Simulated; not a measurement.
# HCl: the cost of one run

Computed with an electronic-structure code (DFT PBEsol, scalar-relativistic, plane waves, PAW, unless a step's input says otherwise).

**1. The structure to begin with**

It takes space group Fm-3m (No. 225, cubic). Conventional cell: a = 5.475 Å, b = 5.475 Å, c = 5.475 Å, α = 90.00°, β = 90.00°, γ = 90.00°. H (site symmetry m-3m) has 6 Cl at 2.74 Å in its first shell of neighbours. Cl (site symmetry m-3m) is surrounded by 6 H at 2.74 Å.

Structure file:

```
CELL_PARAMETERS angstrom
0.00000 2.73750 2.73750
2.73750 0.00000 2.73750
2.73750 2.73750 0.00000
ATOMIC_POSITIONS crystal
H 0.00000 0.00000 0.00000
Cl 0.50000 0.50000 0.50000
```

The cell is taken as given, not relaxed at this level.

**2. The reference cell**

The reference gives a free energy of -1074.1829 eV, pressure -10.31 GPa, largest force 0.000 eV/Å and gap on the mesh none (metal). It was computed beforehand with the settings of the runs below.

**3. Next: one atom moved over a plane**

Atom 1 (H) is moved by p along (0.000, 1.000, 0.000) and q along (0.000, 0.000, 1.000) (Å), all else fixed; its images in the other cells move with it. Points alike by symmetry are run once.

**4. p = -0.450, q = -0.450**

File input.yaml:

```yaml
crystal:
  lattice:
    - [0.0, 2.7375, 2.7375]
    - [2.7375, 0.0, 2.7375]
    - [2.7375, 2.7375, 0.0]
  atoms:
    - { symbol: H, position: [-0.1643835616, 0.0, 0.0] }
    - { symbol: Cl, position: [0.5, 0.5, 0.5] }
basis:
  ecutwfc: 420
kpoints:
  mp_grid: { grid: [16, 16, 16] }
hamiltonian:
  xc: pbesol
scf:
  occupations: { method: gaussian, width: 0.15 }
output:
  forces: true
  stress: true
  eigenvalues: true
```

On the command line:

```console
> dft run input.yaml --threads 1 --pin off --max-ram 2560MiB --backend cpu --events-out ev --progress --plain --runs-dir out
```

What time and memory should one allow on 1 thread of Arm Neoverse V1, shared host?

About 18 s, with a peak of 0.56 GiB.
